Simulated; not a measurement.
# CdTe: stackings, part 2 of 4

The question, for CdTe: how other stackings of the layers compare in energy and gap; the parent structure is relaxed first.

DFT PBE, scalar-relativistic, plane waves, PAW. This is a trial structure built by rule; it need not be a known or stable form of this composition.

### Step 4. The same system, input altered

input.yaml reads:

```yaml
crystal:
  lattice:
    - [4.3293935171, 0.0, 0.0]
    - [-2.1646967586, 3.7493647688, 0.0]
    - [0.0, 0.0, 10.6159039616]
  atoms:
    - { symbol: Cd, position: [0.0, 0.0, 0.0] }
    - { symbol: Te, position: [0.6666666667, 0.3333333333, 0.1666666667] }
    - { symbol: Cd, position: [0.3333333333, 0.6666666667, 0.3333333333] }
    - { symbol: Te, position: [0.0, 0.0, 0.5] }
    - { symbol: Cd, position: [0.6666666667, 0.3333333333, 0.6666666667] }
    - { symbol: Te, position: [0.3333333333, 0.6666666667, 0.8333333333] }
basis:
  ecutwfc: 420
kpoints:
  mp_grid: { grid: [12, 12, 4] }
hamiltonian:
  xc: pbe
scf:
  occupations: { method: fixed }
  max_iter: 60
output:
  forces: true
  eigenvalues: true
  stress: true
```

Run with:

```console
> dft run input.yaml --threads 1 --pin off --max-ram 2560MiB --backend cpu --events-out ev --progress --plain --runs-dir out
```

Output (excerpt; [...] marks lines left out):

```text
Warning: RAYON_NUM_THREADS=1 ignored (pool sized by the plan → 1); use --threads N
[...]
Pseudopotentials: kind: paw
Pseudopotential: Cd, paw, valence charge 20, recommended cutoff 420 eV (normal), Cd.paw
Pseudopotential: Te, paw, valence charge 16, recommended cutoff 420 eV (normal), Te.paw
Functional definition: PBE
[...]
Crystal: 6 atoms, lattice volume = 172.322 Å³
Basis set: ecut = 420 eV, 3401 PW (Γ), exchange–correlation on 60×60×144 points (8 copies of the dense FFT grid, shifted against one another)
[...]
WARN: a fill by count may have filled part of one level: at k-index 23 the highest filled band, 9.204158 eV, and the lowest empty band, 9.204158 eV, stand 7.105e-15 eV apart, within the solve's uncertainty, 3.162e-4 eV. If they are one level, whatever splits it, however little, can move [...]
Fermi energy:    9.998967 eV
[...]
--- Forces (eV/Å), atoms counted from 1 ---
  atom   1  Cd     0.00000000     0.00000000     0.00000000
  atom   2  Te     0.00000000    -0.00000000     0.00000000
  atom   3  Cd     0.00000000     0.00000000     0.00000000
  atom   4  Te     0.00000000     0.00000000     0.00000000
  atom   5  Cd     0.00000000    -0.00000000    -0.00000000
  atom   6  Te     0.00000000    -0.00000000     0.00000000
[...]
--- Stress (GPa, compression-positive) ---
        0.147574      -0.000000      -0.000000
       -0.000000       0.147574       0.000000
       -0.000000       0.000000       0.013443
  P = ⅓ Tr σ = 0.1029 GPa (1.029 kbar)
--- Band table (eV; the first three rows and the last of 69) ---
[...]
```

Run time: 2.1 min. Hardware: 1 thread of Intel Xeon at 2.50GHz (Skylake/Cascade Lake), shared host; peak memory 0.75 GiB.

### Step 5. A look at that input

The run converged and reported no error, with warnings (band overlap at count, metallic iterate, unresolved pair at count). Its log warns: «a fill by count may have filled part of one level: at k-index 23 the highest filled band, 9.204158 eV, and the lowest empty band, 9.204158 eV, stand 7.105e-15 eV apart ...»

The suspect setting: scf.occupations.method is fixed; scf.occupations.width is missing. The risk: fixed occupations where they can't hold. It still converged here, which does not make the setting sound.

The way back: set scf.occupations.method to gaussian and scf.occupations.width to 0.1.

```tsv
run	ending	energy change	pressure (GPa)	gap (eV)	force (eV/Å)	cycles	time
step 3	converged	0	0.0	0.00	0.00	-	8.7 min
altered	converged	+12.3 meV/atom (σ→0)	0.1	0.00	0.00	7	2.1 min
```

Changing the smearing moves the energy by +12.3 meV/atom (σ→0 values).

### Step 6. Second relaxation

input.yaml reads:

```yaml
crystal:
  lattice:
    - [4.3293935171, 0.0, 0.0]
    - [-2.1646967586, 3.7493647688, 0.0]
    - [0.0, 0.0, 10.6159039616]
  atoms:
    - { symbol: Cd, position: [0.0, 0.0, 0.0] }
    - { symbol: Te, position: [0.6666666667, 0.3333333333, 0.1666666667] }
    - { symbol: Cd, position: [0.3333333333, 0.6666666667, 0.3333333333] }
    - { symbol: Te, position: [0.0, 0.0, 0.5] }
    - { symbol: Cd, position: [0.6666666667, 0.3333333333, 0.6666666667] }
    - { symbol: Te, position: [0.3333333333, 0.6666666667, 0.8333333333] }
basis:
  ecutwfc: 420
kpoints:
  mp_grid: { grid: [12, 12, 4] }
hamiltonian:
  xc: pbe
scf:
  occupations: { method: gaussian, width: 0.1 }
output:
  forces: true
  stress: true
  eigenvalues: true
  write_density: true
  write_potential: true
  elf: true
  volumetric_format: npy
relax:
  adjacent_minimum: "off"
  f_tol: 0.005
  max_steps: 80
  cell: { stress_tol: 0.05 }
```

Run with:

```console
> dft run input.yaml --threads 1 --pin off --max-ram 2560MiB --backend cpu --events-out ev --progress --plain --runs-dir out
```

Output:

```text
Warning: RAYON_NUM_THREADS=1 ignored (pool sized by the plan → 1); use --threads N
[... 9 set-up lines as earlier in the session ...]
Crystal: 6 atoms, lattice volume = 172.322 Å³
Basis set: ecut = 420 eV, 3401 PW (Γ), exchange–correlation on 60×60×144 points (8 copies of the dense FFT grid, shifted against one another)
Bands: 65, of which v1, the nominal top of the filled ones, is band 54 counted from 1 (53 counted from 0)
[... 1 set-up line as earlier in the session ...]
Space group: R-3m (ITA 166), of the structure as read, at distance tolerance 5.6e-5 Å
k-points: 69 of 576
[... 8 set-up lines as earlier in the session ...]
SCF iter   1: F=—  HF=-45704.946417 eV  |F-HF|=—  |Δ(HF+E_count)|=         —  Δρ=1.42e-3  dr2=7.30e-3  ethr=1.77e-3  ⟨swp⟩=6.5  Hψ=16329  notcnv=0  defer=59
preconditioner: auto → LDOS  [metal: Δε(μ)=0.011 eV  Ē_g=11.093 eV  σ=0.100 eV  W_gap=0.06  n_scr=50 (ndim 8)  ℏωp=20.8 eV  f_vac=0.030  D(μ)=3.41/eV (n_scr^D=24)  β→1.0]
SCF iter   2: F=—  HF=-45704.945534 eV  |F-HF|=—  |Δ(HF+E_count)|=   8.83e-4  Δρ=3.99e-4  dr2=2.07e-4  ethr=6.76e-6  ⟨swp⟩=2.5  Hψ=7162  notcnv=0  defer=78
SCF iter   3: F=—  HF=-45704.945639 eV  |F-HF|=—  |Δ(HF+E_count)|=   1.05e-4  Δρ=2.82e-4  dr2=9.40e-5  ethr=1.91e-7  ⟨swp⟩=2.0  Hψ=7912  notcnv=0  defer=78
SCF iter   4: F=—  HF=-45704.945494 eV  |F-HF|=—  |Δ(HF+E_count)|=   1.45e-4  Δρ=5.83e-5  dr2=2.95e-6  ethr=8.70e-8  ⟨swp⟩=2.0  Hψ=7902  notcnv=0  defer=78
iter 5 did not close the SCF: its close was put off for the readings that it lacked (scf_convergence_deferred on its scf_iter line)
SCF iter   5: F=-45704.945497 eV  HF=-45704.945496 eV  |F-HF|=1.56e-7  |Δ(HF+E_count)|=   2.40e-6  Δρ=7.77e-6  dr2=4.59e-8  ethr=2.74e-9  ⟨swp⟩=2.0  Hψ=7894  notcnv=0  defer=78
SCF iter   6: F=-45704.945497 eV  HF=-45704.945497 eV  |F-HF|=1.02e-9  |Δ(HF+E_count)|=   1.71e-7  Δρ=1.11e-6  dr2=1.72e-9  ethr=4.25e-11  ⟨swp⟩=12.2  Hψ=31427  notcnv=0
SCF 1 converged in 6 iterations: F = -45704.945497 eV  dr2 = 1.72e-9
relax step   1: F+E_penalty+E_count = -45704.94549663 eV  Δ(F+E_penalty+E_count) = +0.000e0 eV  max|allowed force component| = 7.412e-29 eV/Å  Δτ_max = 0.0000 Å  P = -0.018 GPa  Ω = 172.322 Å³  (6 SCF iters, dr2 threshold 1.00e-7 eV, accepted)
[... 2 set-up lines as earlier in the session ...]
iter 1 solved again at ethr=5.64e-8 eV; its pass at ethr=3.10e-3 eV (dr2=6.09e-5 eV) is discarded
SCF iter   1: F=—  HF=-45704.945596 eV  |F-HF|=—  |Δ(HF+E_count)|=         —  Δρ=1.28e-6  dr2=2.26e-9  ethr=5.64e-8  ⟨swp⟩=4.0  Hψ=28081  notcnv=0
eigensolver tolerance schedule: the retry pair's looser diagonalisation over-reported the residual by 26945.26 of it (diagonalisation noise at 0.96 of the residual, at the tolerance the schedule requests for it); recorded, not acted on — ethr = c·dr2/N_el stays at c = 1.0e-1
preconditioner: auto → LDOS  [metal: Δε(μ)=0.022 eV  Ē_g=11.081 eV  σ=0.100 eV  W_gap=0.12  n_scr=50 (ndim 8)  ℏωp=20.8 eV  f_vac=0.027  D(μ)=3.48/eV (n_scr^D=24)  β→1.0]
SCF iter   2: F=—  HF=-45704.945497 eV  |F-HF|=—  |Δ(HF+E_count)|=   9.96e-5  Δρ=1.04e-6  dr2=1.39e-9  ethr=2.09e-12  ⟨swp⟩=4.0  Hψ=12432  notcnv=0
SCF iter   3: F=-45704.945497 eV  HF=-45704.945497 eV  |F-HF|=1.46e-10  |Δ(HF+E_count)|=  5.60e-10  Δρ=2.56e-7  dr2=3.96e-11  ethr=1.00e-12  ⟨swp⟩=8.0  Hψ=26549  notcnv=0
SCF 2 converged in 3 iterations: F = -45704.945497 eV  dr2 = 3.96e-11
relax step   2: F+E_penalty+E_count = -45704.94549663 eV  Δ(F+E_penalty+E_count) = -1.004e-9 eV  max|allowed force component| = 9.723e-29 eV/Å  Δτ_max = 0.0000 Å  P = -0.018 GPa  Ω = 172.322 Å³  stress off target by 1.80e-2 GPa  SCF on the basis re-selected at this cell (its energy is not comparable with the rows above)  (3 SCF iters)
basis re-selected at this cell: Δ(F+E_penalty+E_count) = -1.004e-9 eV, ΔP = -0.000 GPa vs the last step (what re-selecting the basis moved, of the pressure what is left beyond the Pulay correction that the steps carried, after the strain that the cell walked since its last selection, with what the two solves' SCF thresholds leave and, on support functions, any second-order correction that the steps lacked; it is no measure of the basis error at this ecutwfc). This SCF's stress stands 1.80e-2 GPa from its target on what of the cell is left free (relax.cell.stress_tol is 5.00e-2 GPa) and its largest allowed force component is 9.72e-29 eV/Å (relax.f_tol is 5.00e-3 eV/Å): within both
SCF converged after 3 iterations
Free energy (F): -45704.945497 eV
Harris-Foulkes:  -45704.945497 eV  (|F-HF|=1.46e-10)
Internal energy: -45704.928085 eV  (E = F + TS)
E sigma→0 (E₀):  -45704.936791 eV
Entropy (-TS):   -0.017412 eV (-2.902 meV/atom)
Fermi energy:    9.868549 eV
--- Per-component energies (eV) ---
  E_band       = -2121.445211
  E_kinetic    = 2054.456950
  E_local      = -13839.303770  (includes V_loc(G=0)·N_el)
  E_nonlocal   = -829.757753
  E_hartree    = 7116.099113
  E_xc         = -901.793570
  E_vxc        = -975.649203  (∫ρ·V_xc dr)
  E_paw        = -26238.426472  (= ΣΔE_a)
  E_vpaw       = -2763.388996  (= ΣTr[D̂ρ^β])
  E_aug_tail   = -0.000574  (compensation charges beyond the density's cutoff)
  E_ewald      = -13066.202009
  E_smearing   = -0.017412  (= −TS)
  E_closure    = 0.000000  (closes the sum)
  Σ components = -45704.945497   (vs F -45704.945497, Δ=0.00e0)
--- Forces (eV/Å), atoms counted from 1 ---
  atom   1  Cd    -0.00000000     0.00000000     0.00000000
  atom   2  Te    -0.00000000    -0.00000000     0.00000000
  atom   3  Cd    -0.00000000    -0.00000000     0.00000000
  atom   4  Te    -0.00000000    -0.00000000     0.00000000
  atom   5  Cd     0.00000000     0.00000000     0.00000000
  atom   6  Te     0.00000000     0.00000000     0.00000000
  max |Σ_I F_I| component: 2.24e-28 eV/Å
--- Stress (GPa, compression-positive) ---
       -0.018041       0.000000      -0.000000
       -0.000000      -0.018041       0.000000
        0.000000       0.000000      -0.016955
  P = ⅓ Tr σ = -0.0177 GPa (-0.177 kbar)
--- Band table (eV; the first three rows and the last of 69) ---
  k-point 0: bands = ["-92.4012", "-92.4012", "-92.4012", "-53.4644", "-53.4644", "-53.4642", "-53.4641", "-53.4641", "-53.4641", "-53.4641", "-53.4640", "-53.4640", "-26.2754", "-26.2754", "-26.2753", "-26.2753", "-26.2753", "-26.2753", "-26.2711", "-26.2711", "-26.2702", "-26.2702", "-26.2702", "-26.2702", "-26.2691", "-26.2687", "-26.2687", "-1.6236", "-0.9033", "-0.9033", "1.5316", "1.5316", "1.5316", "1.5316", "1.6363", "1.6363", "1.6378", "1.6378", "1.6760", "1.6766", "1.6766", "1.7352", "1.7352", "1.7352", "1.7352", "5.6048", "5.6048", "9.4468", "9.4527", "9.4527", "9.7428", "9.7428", "9.7428", "9.7428", "10.1990", "12.7110", "12.7110", "14.5205", "14.5205", "14.5205", "14.5205", "14.7985", "14.7985", "17.0577", "17.0708"]
  k-point 1: bands = ["-92.4012", "-92.4012", "-92.4012", "-53.4644", "-53.4643", "-53.4642", "-53.4641", "-53.4641", "-53.4641", "-53.4641", "-53.4640", "-53.4640", "-26.2754", "-26.2754", "-26.2753", "-26.2753", "-26.2753", "-26.2753", "-26.2711", "-26.2711", "-26.2705", "-26.2705", "-26.2699", "-26.2699", "-26.2691", "-26.2689", "-26.2687", "-1.5695", "-1.1767", "-0.6693", "1.5054", "1.5054", "1.5676", "1.5676", "1.6143", "1.6293", "1.6293", "1.6552", "1.6739", "1.6807", "1.6807", "1.7144", "1.7144", "1.7506", "1.7506", "5.0275", "6.4545", "8.5907", "9.4742", "9.4742", "9.6321", "9.6321", "9.8367", "9.8367", "11.0068", "12.5267", "12.6795", "14.0824", "14.0824", "14.6618", "15.0903", "15.1870", "15.1870", "16.3894", "16.8250"]
  k-point 2: bands = ["-92.4012", "-92.4012", "-92.4012", "-53.4644", "-53.4643", "-53.4643", "-53.4641", "-53.4641", "-53.4641", "-53.4641", "-53.4641", "-53.4641", "-26.2753", "-26.2753", "-26.2753", "-26.2753", "-26.2753", "-26.2753", "-26.2708", "-26.2708", "-26.2708", "-26.2708", "-26.2698", "-26.2698", "-26.2690", "-26.2690", "-26.2686", "-1.4134", "-1.4134", "-0.5738", "1.4959", "1.4959", "1.6032", "1.6036", "1.6036", "1.6036", "1.6036", "1.6673", "1.6673", "1.6942", "1.6942", "1.6942", "1.6942", "1.7563", "1.7563", "4.8200", "7.4802", "7.4802", "9.5365", "9.5365", "9.5365", "9.5365", "9.8744", "9.8744", "11.9310", "11.9310", "12.6460", "13.9283", "13.9283", "14.6204", "15.6236", "15.6236", "16.0100", "16.0100", "16.0100"]
  k-point 68: bands = ["-92.4012", "-92.4012", "-92.4012", "-53.4643", "-53.4643", "-53.4643", "-53.4642", "-53.4642", "-53.4642", "-53.4642", "-53.4642", "-53.4642", "-26.2752", "-26.2752", "-26.2752", "-26.2747", "-26.2747", "-26.2747", "-26.2706", "-26.2706", "-26.2706", "-26.2701", "-26.2701", "-26.2701", "-26.2679", "-26.2679", "-26.2679", "-0.6549", "-0.6549", "-0.6549", "1.5539", "1.5539", "1.5539", "1.6737", "1.6737", "1.6737", "1.6888", "1.6888", "1.6888", "1.7769", "1.7769", "1.7769", "2.0703", "2.0703", "2.0703", "5.6190", "5.6190", "5.6190", "7.3446", "7.3446", "7.3446", "8.0529", "8.0529", "8.0529", "12.2416", "12.2416", "12.2416", "14.1448", "14.1448", "14.1448", "16.6511", "16.6511", "16.6511", "16.9276", "16.9276"]
--- Relaxed structure (1 steps of the walk, 1 accepted, 1 SCFs on fresh bases) ---
  F+E_penalty+E_count = -45704.94549663 eV   max|allowed force component| = 9.723e-29 eV/Å   (the final SCF, on the basis selected at the relaxed cell)
  cell:  # Å, volume = 172.3224 Å³
    - [4.329393517106779, 2.8867372762468446e-11, 0.0]
    - [-2.1646967585783896, 3.7493647687796954, 0.0]
    - [0.0, 0.0, 10.6159039616]
  atoms:
    - { symbol: Cd, position: [0.0, 0.0, 0.0] }
    - { symbol: Te, position: [0.6666666666666666, 0.3333333333333332, 0.16666666666666663] }
    - { symbol: Cd, position: [0.33333333333333326, 0.6666666666666665, 0.33333333333333326] }
    - { symbol: Te, position: [0.0, 0.0, 0.49999999999999994] }
    - { symbol: Cd, position: [0.6666666666666666, 0.3333333333333332, 0.6666666666666665] }
    - { symbol: Te, position: [0.33333333333333326, 0.6666666666666665, 0.833333333333333] }
```

Run time: 3.6 min. Hardware: 1 thread of Intel Xeon at 2.50GHz (Skylake/Cascade Lake), shared host; peak memory 0.8 GiB.

Step by step:

```
step  E - E(step 1) (eV/cell)  largest force component (eV/Å)  pressure (GPa)  volume (Å³)
   1                   0.0000                          0.0000           -0.02       172.32
   2                   0.0000                          0.0000           -0.02       172.32
```

Step 1 is the start. Step 2 repeats the geometry before it on a plane-wave basis chosen anew for that cell, so its energy need not be comparable with the rows above.

|  | before | after | change |
| --- | --- | --- | --- |
| a (Å) | 4.329 | 4.329 | 0.0 % |
| b (Å) | 4.329 | 4.329 | 0.0 % |
| c (Å) | 10.616 | 10.616 | 0.0 % |
| volume (Å³/atom) | 28.72 | 28.72 | 0.0 % |
| shortest distance (Å) | 3.062 | 3.062 | 0.0 % |
| space group (0.01 Å) | Fm-3m | Fm-3m | same |

The run keeps the 36 symmetry operations of the start, so it could not have lowered the symmetry.

Density in a lattice plane of the grid's cell (edges 4.33 and 10.62 Å, at 0.000 of the third edge), which holds Cd and Te.

Values in e/Å³, 12 rows by 6 columns:
```
 1.31  0.33  0.13  0.14  0.13  0.33
 0.05  0.07  0.19  0.30  0.19  0.07
 0.02  0.04  0.13  0.23  0.13  0.04
 0.07  0.07  0.11  0.19  0.11  0.07
 0.94  0.43  0.13  0.09  0.13  0.43
17.55  2.23  0.19  0.06  0.19  2.23
 0.94  0.43  0.13  0.09  0.13  0.43
 0.07  0.07  0.11  0.19  0.11  0.07
 0.02  0.04  0.13  0.23  0.13  0.04
 0.05  0.07  0.19  0.30  0.19  0.07
 1.31  0.33  0.13  0.14  0.13  0.33
26.58  3.37  0.12  0.06  0.12  3.37
```
Columns run along the first of these edges and rows up along the second, over one cell in 6 and 12 even steps from the bottom left corner. Atoms in the plane (fractional): Cd at (0.00, 0.00), Te at (0.00, 0.50).

ELF in the same plane.

Values, 12 rows by 6 columns:
```
0.32 0.18 0.33 0.52 0.33 0.18
0.08 0.17 0.58 0.64 0.59 0.17
0.02 0.08 0.32 0.41 0.32 0.08
0.28 0.17 0.14 0.15 0.14 0.17
0.48 0.61 0.33 0.12 0.33 0.61
0.40 0.36 0.58 0.08 0.58 0.36
0.48 0.61 0.33 0.12 0.33 0.61
0.28 0.17 0.14 0.15 0.14 0.17
0.02 0.08 0.32 0.41 0.32 0.08
0.08 0.17 0.59 0.64 0.58 0.17
0.32 0.18 0.33 0.52 0.33 0.18
0.92 0.43 0.14 0.08 0.14 0.43
```
Columns run along the first of these edges and rows up along the second, over one cell in 6 and 12 even steps from the bottom left corner. Atoms in the plane (fractional): Cd at (0.00, 0.00), Te at (0.00, 0.50).

Both are smooth fields of the valence electrons: close to the nuclei they are not physical.

Maxima of ELF outside the ion cores: 0.66 on the Te–Cd line, 1.3 Å from Te; 0.65 beside Te, off the lines to its neighbours, 1.3 Å from Te.

### Step 7. The stacking AA

Close-packed layers are stacked in the order given (letters for the first element, the second between them) and fully relaxed; h and k in a name mark layers with hexagonal and cubic surroundings. Energies count from the base stacking, -7617.4895 eV an atom.

The cell holds 2 Cd, 2 Te: a = 4.329 Å, b = 4.329 Å, c = 7.077 Å, α = 90.00°, β = 90.00°, γ = 120.00°.

(Continued in part 3 of 4.)
